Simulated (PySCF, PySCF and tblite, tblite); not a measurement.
# C5H7FO: conformers and averaged spectra, part 2 of 2

PySCF and tblite. Atoms count from 0. Earlier steps stand in the parts before.

## (7) Excited states, conformer 1: CAM-B3LYP/def2-SVPD in benzene

What the job is given:

```
{"job": {"xc": "CAM-B3LYP", "basis": "def2-SVPD", "nstates": 6, "ntriplets": 0, "solvent": "benzene", "kind": "uv"}, "charge": 0, "multiplicity": 1}
F      2.420467    -0.365912    -1.140476
C      1.949282     0.149072     0.055243
C      0.468272     0.250764     0.040010
C     -0.283590     1.346495    -0.014457
O     -1.618063     1.127006    -0.024402
C     -1.828556    -0.290099    -0.015798
C     -0.441868    -0.955779     0.044414
H      2.298653    -0.540105     0.833009
H      2.415830     1.130927     0.175957
H      0.009226     2.380724    -0.033964
H     -2.450103    -0.529432     0.851552
H     -2.378725    -0.552215    -0.924013
H     -0.308348    -1.554106     0.948423
H     -0.253155    -1.597813    -0.817661
```

Standard output:

```text
coarse grid: 11944 points
cycle   1  E = -369.2196529869  dE =  1.178e+00  |g| = 6.472e-01  |ddm| = 6.295e+00
cycle   2  E = -369.1902249877  dE =  2.943e-02  |g| = 8.121e-01  |ddm| = 1.697e+00
cycle   3  E = -369.2988066118  dE = -1.086e-01  |g| = 7.172e-02  |ddm| = 8.182e-01
cycle   4  E = -369.2995447515  dE = -7.381e-04  |g| = 4.025e-02  |ddm| = 1.503e-01
cycle   5  E = -369.2999110622  dE = -3.663e-04  |g| = 9.647e-03  |ddm| = 7.253e-02
cycle   6  E = -369.2999298747  dE = -1.881e-05  |g| = 2.954e-03  |ddm| = 2.041e-02
cycle   7  E = -369.2999316745  dE = -1.800e-06  |g| = 5.283e-04  |ddm| = 4.508e-03
final grid: 116456 points
cycle   8  E = -369.3705241661  dE = -3.709e-05  |g| = 4.278e-03  |ddm| = 9.793e-02
cycle   9  E = -369.3705234850  dE =  6.811e-07  |g| = 4.998e-03  |ddm| = 1.354e-02
cycle  10  E = -369.3705279375  dE = -4.453e-06  |g| = 5.546e-04  |ddm| = 5.836e-03
cycle  11  E = -369.3705279934  dE = -5.587e-08  |g| = 1.943e-04  |ddm| = 1.056e-03
cycle  12  E = -369.3705280011  dE = -7.748e-09  |g| = 7.644e-05  |ddm| = 4.067e-04
cycle  13  E = -369.3705280022  dE = -1.120e-09  |g| = 1.086e-05  |ddm| = 9.853e-05
cycle  14  E = -369.3705280023  dE = -3.558e-11  |g| = 4.384e-06  |ddm| = 3.732e-05
converged SCF energy = -369.3705280023

Static polarisability (au): isotropic 69.910, principal 55.152 71.104 83.473

Singlet excitations
state   eV       nm        f      main configurations
  1   6.0215    205.9   0.29890   H->L 0.68, H->L+1 0.25
  2   6.1323    202.2   0.00987   H->L+1 0.68, H->L 0.24
  3   6.8970    179.8   0.00339   H->L+2 0.84
  4   7.1158    174.2   0.00270   H->L+3 0.87
  5   7.2996    169.9   0.01174   H->L+4 0.76
  6   7.4461    166.5   0.01314   H->L+5 0.64, H->L+4 0.14, H->L+6 0.09
```

Wall time 22 s (1 thread of Intel Xeon 6975P-C, shared host).

This run: HOMO -7.70 eV, LUMO 1.29 eV; dipole 1.90 D; S1 6.02 eV.

## (8) Excited states, conformer 2: CAM-B3LYP/def2-SVPD in benzene

What the job is given:

```
{"job": {"xc": "CAM-B3LYP", "basis": "def2-SVPD", "nstates": 6, "ntriplets": 0, "solvent": "benzene", "kind": "uv"}, "charge": 0, "multiplicity": 1}
F      2.699944    -0.421700    -1.115293
C      1.942489    -0.031152    -0.040703
C      0.489766    -0.068253    -0.362552
C     -0.100878    -0.407960    -1.502295
O     -1.456669    -0.341737    -1.483883
C     -1.854643     0.094622    -0.182053
C     -0.571560     0.301478     0.645308
H      2.185584    -0.713861     0.784775
H      2.267805     0.983835     0.225227
H      0.335645    -0.726480    -2.430371
H     -2.429712     1.017907    -0.298021
H     -2.507671    -0.672241     0.244588
H     -0.463105     1.333228     0.985961
H     -0.537673    -0.348161     1.522361
```

Standard output:

```text
coarse grid: 11944 points
cycle   1  E = -369.2152302636  dE =  1.193e+00  |g| = 6.469e-01  |ddm| = 6.041e+00
cycle   2  E = -369.1833573165  dE =  3.187e-02  |g| = 8.168e-01  |ddm| = 1.770e+00
cycle   3  E = -369.2944207714  dE = -1.111e-01  |g| = 7.841e-02  |ddm| = 8.492e-01
cycle   4  E = -369.2953630500  dE = -9.423e-04  |g| = 4.177e-02  |ddm| = 1.510e-01
cycle   5  E = -369.2957568552  dE = -3.938e-04  |g| = 8.274e-03  |ddm| = 7.613e-02
cycle   6  E = -369.2957710511  dE = -1.420e-05  |g| = 2.594e-03  |ddm| = 1.642e-02
cycle   7  E = -369.2957724404  dE = -1.389e-06  |g| = 3.818e-04  |ddm| = 4.304e-03
final grid: 116456 points
cycle   8  E = -369.3673275818  dE = -3.549e-05  |g| = 4.698e-03  |ddm| = 9.567e-02
cycle   9  E = -369.3673264407  dE =  1.141e-06  |g| = 5.612e-03  |ddm| = 1.547e-02
cycle  10  E = -369.3673319436  dE = -5.503e-06  |g| = 5.690e-04  |ddm| = 5.955e-03
cycle  11  E = -369.3673320045  dE = -6.093e-08  |g| = 2.008e-04  |ddm| = 1.024e-03
cycle  12  E = -369.3673320128  dE = -8.269e-09  |g| = 7.544e-05  |ddm| = 3.995e-04
cycle  13  E = -369.3673320139  dE = -1.116e-09  |g| = 1.124e-05  |ddm| = 1.076e-04
cycle  14  E = -369.3673320139  dE = -3.001e-11  |g| = 4.358e-06  |ddm| = 2.917e-05
converged SCF energy = -369.3673320139

Static polarisability (au): isotropic 69.159, principal 53.957 72.076 81.443

Singlet excitations
state   eV       nm        f      main configurations
  1   5.7889    214.2   0.00285   H->L 0.90
  2   6.1388    202.0   0.26987   H->L+1 0.97
  3   6.6098    187.6   0.00224   H->L+2 0.91
  4   6.6863    185.4   0.01006   H->L+3 0.95
  5   7.2395    171.3   0.00001   H->L+5 0.44, H->L+4 0.44
  6   7.3431    168.8   0.00272   H->L+5 0.45, H->L+4 0.44
```

Wall time 21 s (1 thread of Intel Xeon 6975P-C, shared host).

This run: HOMO -7.45 eV, LUMO 1.33 eV; dipole 3.15 D; S1 5.79 eV.

## (9) The ensemble: properties at PBE0/pcSseg-1 in benzene

What the job is given:

```
{"job": {"study": "conf", "smiles": "FCC1=COCC1", "search": {"seed": 2705, "n_embed": 60, "ff_keep": 14, "window": 3.0, "nmax": 3, "temps": [250, 273.15, 298.15, 323.15, 373.15], "t_ref": 298.15, "order": 0.0005}, "level": {"nmr": {"xc": "PBE0", "basis": "pcSseg-1", "solvent": "benzene"}, "j": {"xc": "B3LYP", "basis": {"default": "6-31G*", "H": "pcJ-1", "F": "pcJ-1"}, "nuclei": ["H", "F", "P", "Si", "B"]}, "uv": {"xc": "CAM-B3LYP", "basis": "def2-SVPD", "nstates": 6, "ntriplets": 0, "solvent": "benzene"}}, "kind": "conf"}, "charge": 0, "multiplicity": 1}
F      2.420467    -0.365912    -1.140476
C      1.949282     0.149072     0.055243
C      0.468272     0.250764     0.040010
C     -0.283590     1.346495    -0.014457
O     -1.618063     1.127006    -0.024402
C     -1.828556    -0.290099    -0.015798
C     -0.441868    -0.955779     0.044414
H      2.298653    -0.540105     0.833009
H      2.415830     1.130927     0.175957
H      0.009226     2.380724    -0.033964
H     -2.450103    -0.529432     0.851552
H     -2.378725    -0.552215    -0.924013
H     -0.308348    -1.554106     0.948423
H     -0.253155    -1.597813    -0.817661
```

Standard output:

```text
conformer  sym    E(xTB)   E(DFT)   G(298.15 K)  weight  dipole/D
    1     C1      0.000    0.000    0.000   0.9659    1.814
    2     Cs      0.212    1.733    1.981   0.0341    2.992

mean shielding (ppm) by class
class atoms           250 K   273.15 K   298.15 K   323.15 K   373.15 K
  0 F  0             411.94     412.09    412.265     412.45    412.832
  1 C  1             106.27    106.241    106.208    106.172    106.099
  2 C  2             71.537     71.541     71.547     71.553     71.566
  3 C  3             31.655     31.702     31.757     31.816     31.936
  4 O  4            203.189     203.26    203.344    203.431    203.613
  5 C  5            114.158    114.164    114.171    114.179    114.194
  6 C  6             152.19    152.199    152.208    152.219     152.24
  7 H  7,8           26.348     26.347     26.345     26.344     26.341
  8 H  9             25.159      25.16     25.161     25.163     25.166
  9 H  10,11         26.983     26.983     26.984     26.984     26.985
 10 H  12,13          28.67     28.673     28.675     28.678     28.683
```

Wall time 1.7 min (1 thread of Intel Xeon 6975P-C, shared host). This counts the runs that the step sums up.

The search (ETKDG, MMFF94s, GFN2-xTB) embedded 60 structures, kept 2 distinct ones after the force field and 2 after xTB; 2 were carried on (window 3.0 kcal/mol at the search's own energies). Energies: PBE0/pcSseg-1 in benzene with D3(BJ).

The conformers at 298 K:

```
no.  group  mirror pair  ΔE xTB  ΔE DFT    ΔG  weight (%)  μ (D)  F0–C1–C2–C6 (°)     A, B, C (GHz)
  1     C1          yes    0.00    0.00  0.00        96.6   1.81               69  6.33, 1.71, 1.48
  2     Cs           no    0.21    1.73  1.98         3.4   2.99              179  6.56, 1.75, 1.42
```

Energies in kcal/mol. ΔG holds xTB vibrations and rotation, symmetry numbers and mirror pairs.

Weights (%) by temperature:

```
no.  250 K  273 K  298 K  323 K  373 K
  1   98.0   97.3   96.6   95.8   94.2
  2    2.0    2.7    3.4    4.2    5.8
```

Other ways of weighting, at the same temperature:

```
                      scheme    1   2  mean μ (D)
             DFT free energy   97   3        1.85
DFT energy, symmetry counted   97   3        1.84
            DFT energy alone   95   5        1.87
xTB energy, symmetry counted   74  26        2.12
             xTB free energy   68  32        2.19
       lowest conformer only  100   0        1.81
               equal weights   50  50        2.40
```

Shifts against references run at the same level (19F CFCl3 172.7, 17O H2O 340.1, 1H TMS 31.70, 13C TMS 187.3 ppm of shielding), by class of atoms, at 298 K:

```
   atoms                                    environment   no. 1   no. 2  average
      C3                   alkene carbon bearing oxygen   155.8   148.4    155.6
      C2  β carbon of an enol-ether or enamine type C=C   115.8   115.0    115.8
      C1                    allylic sp3 CH2 bonded to F    81.0    85.5     81.1
      C5                            sp3 CH2 bonded to O    73.2    72.3     73.2
      C6                                allylic sp3 CH2    35.2    33.9     35.1
      H9    hydrogen on an alkene carbon bearing oxygen    6.55    6.37     6.54
  H7, H8     hydrogen on an allylic sp3 CH2 bonded to F    5.35    5.54     5.36
H10, H11             hydrogen on an sp3 CH2 bonded to O    4.72    4.68     4.72
H12, H13                 hydrogen on an allylic sp3 CH2    3.04    2.70     3.03
      F0                      fluorine on an sp3 carbon  -238.8  -262.2   -239.6
      O4                                   ether oxygen   137.2   126.0    136.8
```

Couplings (Hz, B3LYP/pcJ-1+6-31G*; one pair named for each class), from conformers that hold 100 % of the weight:

```
   pair  bonds  no. 1  no. 2  average
  F0–H7      2   55.9   52.2     55.7
H12–H13      2  -14.9  -14.5    -14.9
  H7–H8      2  -10.5  -14.1    -10.6
H10–H11      2  -10.5  -10.5    -10.5
H10–H12      3   14.8   14.7     14.8
H10–H13      3    8.1    7.8      8.0
  F0–H9      4   -8.2    1.1     -7.8
 F0–H12      4   -4.9   -1.4     -4.8
 H9–H12      4   -3.2   -3.3     -3.2
 H7–H12      4   -1.1   -2.3     -1.1
 H7–H13      4   -1.0   -2.1     -1.0
  H7–H9      4   -0.9   -3.2     -1.0
 H9–H10      4   -0.9   -0.9     -0.9
```

Effective distances for nuclear Overhauser effects, ⟨r⁻⁶⟩^(−1/6) over all pairs of two classes (Å): H10···H12 2.56; H7···H9 3.00; H7···H12 3.22; H9···H10 3.90.

Lowest and brightest singlet by conformer (CAM-B3LYP/def2-SVPD in benzene): no. 1 6.02 and 6.02 eV; no. 2 5.79 and 6.14 eV.

## (10) What came out

This closing draws on all 2 parts.

| quantity | value |
| --- | --- |
| conformers | 2; the first in weight is no. 1 (C1), 97 % at 298 K |
| root-mean-square dipole | 1.87 D |
| averaged 13C shifts (PBE0/pcSseg-1 in benzene) | 155.6, 115.8, 81.1, 73.2, 35.1 ppm |
| averaged 1H shifts (PBE0/pcSseg-1 in benzene) | 6.54, 5.36, 4.72, 3.03 ppm |
| averaged 19F shifts (PBE0/pcSseg-1 in benzene) | -239.6 ppm |

Conformer 1 leads with 97 % at 298 K, and its share goes from 98 % at 250 K to 94 % at 373 K.
